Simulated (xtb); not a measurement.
# CH3BrFIn (SMILES [CH3][In]([F])[Br]): a chain of runs

We compute a geometry optimisation (GFN2-xTB), then vibrational wavenumbers of CH3BrFIn. 

The calculation is run with xtb 6.7.1.

2 further runs of the same task are left out: 2 that didn't finish.

**1. The system as given**

CH3BrFIn has 7 atoms, charge 0, and is taken as a singlet. SMILES: `[CH3][In]([F])[Br]`. The shape comes from GFN2-xTB, which is rough for such elements, and wasn't checked as a minimum. The run starts from this shape.

Bond lengths: C1–In2 2.229 Å, In2–F3 1.977 Å, In2–Br4 2.490 Å, C1–H5 1.085 Å, C1–H6 1.085 Å, C1–H7 1.084 Å. Angles: C1–In2–F3 112.2°, C1–In2–Br4 138.4°, F3–In2–Br4 109.3°, In2–C1–H5 108.4°, In2–C1–H6 108.3°, In2–C1–H7 104.9°, H5–C1–H6 111.2°, H5–C1–H7 111.9°, H6–C1–H7 111.8°.

**2. A structure relaxation at GFN2-xTB (ALPB octanol) (run 1)**

Input file struc.tmol:

```
$coord
     -0.650783882799      1.996155499965      0.811712959572  c
      0.465760797937     -1.767120693660     -0.715242440910  in
      4.173705810632     -2.137601500393     -0.987476386423  f
     -1.608931719768     -5.717933307893     -2.208277257454  br
     -1.851307992512      2.924029924417     -0.566917837388  h
     -1.643362529758      1.703304642431      2.581176913626  h
      1.114919516268      2.999184332394      1.085042946238  h
$end
```

Started as:

```bash
$ xtb struc.tmol --pop --opt tight --alpb octanol --gfn 2 -u 0 | tee out.txt
```

Standard output:

```text
* xtb version 6.7.1
[...]
      * Solvation model:               ALPB
        Solvent                        octanol
[...]
        Solvent mass                       1.3023E+02 g/mol
[...]
          :  # basis functions                  31          :
[...]
          :  # electrons                        24          :
[...]
          :  Hamiltonian                  GFN2-xTB          :
[...]
          :  net charge                          0          :
          :  unpaired electrons                  0          :
[...]
   *** convergence criteria satisfied after 16 iterations ***
[...]
   *** GEOMETRY OPTIMIZATION CONVERGED AFTER 8 ITERATIONS ***
[...]
   *** convergence criteria satisfied after 3 iterations ***
[...]
         ::                     SUMMARY                     ::
         :::::::::::::::::::::::::::::::::::::::::::::::::::::
         :: total energy             -13.807551581110 Eh    ::
         :: w/o Gsasa/hb/shift       -13.798261114536 Eh    ::
         :: gradient norm              0.000154719284 Eh/a0 ::
         :: HOMO-LUMO gap              2.891269697246 eV    ::
         ::.................................................::
         :: SCC energy               -13.866899383062 Eh    ::
         :: -> isotropic ES            0.059184213549 Eh    ::
         :: -> anisotropic ES         -0.005856606687 Eh    ::
         :: -> anisotropic XC         -0.002689299173 Eh    ::
         :: -> dispersion             -0.003218387915 Eh    ::
         :: -> Gsolv                  -0.021779282004 Eh    ::
         ::    -> Gelec               -0.012488815430 Eh    ::
         ::    -> Gsasa               -0.009122471075 Eh    ::
         ::    -> Ghb                 -0.002507664874 Eh    ::
         ::    -> Gshift               0.002339669376 Eh    ::
[...]
        12        2.0000           -0.4308948             -11.7252 (HOMO)
        13                         -0.3246426              -8.8340 (LUMO)
[...]
     #   Z          covCN         q      C6AA      α(0)
     1   6          3.618    -0.152    23.986     7.064
     2  49          2.339     0.306   291.638    33.956
     3   9          0.683    -0.428    13.896     4.401
     4  35          0.810    -0.164   189.249    22.180
     5   1          0.926     0.143     1.441     1.877
     6   1          0.926     0.143     1.441     1.877
     7   1          0.927     0.153     1.373     1.832
[...]
     #   Z sym  total        # sym  WBO       # sym  WBO       # sym  WBO
 ---------------------------------------------------------------------------
     1   6      3.957 --     5      0.929     6      0.929     7      0.928
                             2      0.784     4      0.271     3      0.117
     2  49      2.766 --     4      1.000     3      0.841     1      0.784
     3   9      1.021 --     2      0.841     1      0.117
     4  35      1.338 --     2      1.000     1      0.271
     5   1      0.980 --     1      0.929
     6   1      0.980 --     1      0.929
     7   1      0.977 --     1      0.928
 ---------------------------------------------------------------------------
[...]
molecular dipole:
                 x           y           z       tot (Debye)
 q only:       -1.645       2.215       0.932
   full:       -1.172       2.760       1.130       8.143
molecular quadrupole (traceless):
[...]
          | TOTAL ENERGY              -13.807551581110 Eh   |
          | GRADIENT NORM               0.000154719284 Eh/α |
          | HOMO-LUMO GAP               2.891269697246 eV   |
           -------------------------------------------------
[...]
```

Standard error:

```text
normal termination of xtb
```

It took 0.054 s on 1 thread of Arm Neoverse V1, shared host.

Steps, from the record of the run:

```tsv
step	energy from the first frame kept (eV)
0	0.0000
1	-0.0056
2	-0.0149
3	-0.0159
4	-0.0164
5	-0.0165
6	-0.0166
7	-0.0166
```

After the run. Bond lengths: C1–In2 2.237 Å, In2–F3 2.023 Å, In2–Br4 2.511 Å, C1–H5 1.087 Å, C1–H6 1.087 Å, C1–H7 1.086 Å. Angles: C1–In2–F3 114.1°, C1–In2–Br4 141.7°, F3–In2–Br4 104.2°, In2–C1–H5 107.2°, In2–C1–H6 107.2°, In2–C1–H7 104.5°, H5–C1–H6 111.9°, H5–C1–H7 112.7°, H6–C1–H7 112.6°.

**3. Vibrational wavenumbers at GFN2-xTB (ALPB octanol) (run 2)**

Input file xtb.inp:

```
$chrg 0
$spin 0
$end
```

Input file mol.coord:

```
$coord
     -0.666468609633      2.059347941572      0.837923460920  c
      0.401094369952     -1.730592287671     -0.701182878542  in
      4.170549968004     -2.270468144215     -1.043393382451  f
     -1.503409412969     -5.795884510533     -2.239401046727  br
     -1.863666801367      2.966794426617     -0.561664398761  h
     -1.660464551186      1.739700767592      2.605913428598  h
      1.122383934460      3.031120703900      1.101842611486  h
$end
```

Started as:

```bash
$ xtb mol.coord --gfn 2 --hess --pop --input xtb.inp --alpb octanol -P 1 > run.log
```

Standard output:

```text
* xtb version 6.7.1
[...]
      * Solvation model:               ALPB
        Solvent                        octanol
[...]
        Solvent mass                       1.3023E+02 g/mol
[...]
          :  # basis functions                  31          :
[...]
          :  # electrons                        24          :
[...]
          :  Hamiltonian                  GFN2-xTB          :
[...]
          :  net charge                          0          :
          :  unpaired electrons                  0          :
[...]
   *** convergence criteria satisfied after 16 iterations ***
[...]
         ::                     SUMMARY                     ::
         :::::::::::::::::::::::::::::::::::::::::::::::::::::
         :: total energy             -13.807551581286 Eh    ::
         :: w/o Gsasa/hb/shift       -13.798261119099 Eh    ::
         :: gradient norm              0.000155482081 Eh/a0 ::
         :: HOMO-LUMO gap              2.891272923219 eV    ::
         ::.................................................::
         :: SCC energy               -13.866900570447 Eh    ::
         :: -> isotropic ES            0.059184987408 Eh    ::
         :: -> anisotropic ES         -0.005856539672 Eh    ::
         :: -> anisotropic XC         -0.002689606426 Eh    ::
         :: -> dispersion             -0.003218386952 Eh    ::
         :: -> Gsolv                  -0.021779246792 Eh    ::
         ::    -> Gelec               -0.012488784606 Eh    ::
         ::    -> Gsasa               -0.009122472359 Eh    ::
         ::    -> Ghb                 -0.002507659204 Eh    ::
         ::    -> Gshift               0.002339669376 Eh    ::
[...]
        12        2.0000           -0.4308950             -11.7252 (HOMO)
        13                         -0.3246431              -8.8340 (LUMO)
[...]
     #   Z          covCN         q      C6AA      α(0)
     1   6          3.618    -0.152    23.986     7.064
     2  49          2.339     0.306   291.638    33.956
     3   9          0.683    -0.428    13.896     4.401
     4  35          0.810    -0.164   189.249    22.180
     5   1          0.926     0.143     1.441     1.877
     6   1          0.926     0.143     1.441     1.877
     7   1          0.927     0.153     1.373     1.832
[...]
molecular dipole:
                 x           y           z       tot (Debye)
 q only:       -1.645       2.215       0.932
   full:       -1.172       2.760       1.130       8.144
molecular quadrupole (traceless):
[...]
 projected vibrational frequencies (cm⁻¹)
eigval :       -0.00    -0.00    -0.00     0.00     0.00     0.00
eigval :       27.05    57.70    78.20    98.13   208.35   302.71
eigval :      420.00   689.26   690.36  1133.68  1343.56  1350.65
eigval :     2985.94  3013.49  3020.58
 reduced masses (amu)
    1:     23.44    2:     21.87    3:     67.65    4:     55.54    5:      7.23    6:      6.46
    7:      1.06    8:      3.71    9:      5.91   10:     16.35   11:     34.25   12:     19.96
   13:      5.39   14:      1.13   15:      1.14   16:      1.16   17:      1.07   18:      1.07
[...]
         ::                  THERMODYNAMIC                  ::
         :::::::::::::::::::::::::::::::::::::::::::::::::::::
         :: total free energy         -13.807374456824 Eh   ::
         ::.................................................::
         :: total energy              -13.807551579747 Eh   ::
         :: zero point energy           0.035128564138 Eh   ::
         :: G(RRHO) w/o ZPVE           -0.034951441214 Eh   ::
         :: G(RRHO) contrib.            0.000177122923 Eh   ::
         :::::::::::::::::::::::::::::::::::::::::::::::::::::
[...]
          | TOTAL ENERGY              -13.807551579747 Eh   |
          | TOTAL ENTHALPY            -13.763899230339 Eh   |
          | TOTAL FREE ENERGY         -13.807374456824 Eh   |
          | GRADIENT NORM               0.000155620413 Eh/α |
[...]
```

Standard error:

```text
normal termination of xtb
```

Wall time 0.15 s (1 thread of Arm Neoverse V1, shared host).

**4. Outcome**

```
                                       quantity         value
       run 1, GFN2-xTB: total energy at the end  -13.80755 Eh
                 run 1, GFN2-xTB: dipole moment        8.14 D
                   run 1, GFN2-xTB: HOMO energy     -11.73 eV
                   run 1, GFN2-xTB: LUMO energy      -8.83 eV
                 run 1, GFN2-xTB: HOMO–LUMO gap       2.89 eV
             run 1, GFN2-xTB: dispersion energy  -8.45 kJ/mol
    run 1, GFN2-xTB: solvent term in the energy  -57.2 kJ/mol
run 1, GFN2-xTB: mean polarisability (D4 model)    73.2 bohr³
    run 2, GFN2-xTB: lowest harmonic wavenumber       27 cm⁻¹
   run 2, GFN2-xTB: highest harmonic wavenumber     3021 cm⁻¹
             run 2, GFN2-xTB: zero-point energy   92.2 kJ/mol
```

**Reading.** The optimisation (run 1, GFN2-xTB) took 8 steps and changed the energy by -0.017 eV. Mulliken charges (run 1, GFN2-xTB) run from -0.43 on F3 to +0.31 on In2. All 15 modes (run 2, GFN2-xTB) are real, though the softest (27 cm⁻¹) is within numerical noise. Mulliken charges (run 2, GFN2-xTB) run from -0.43 on F3 to +0.31 on In2.
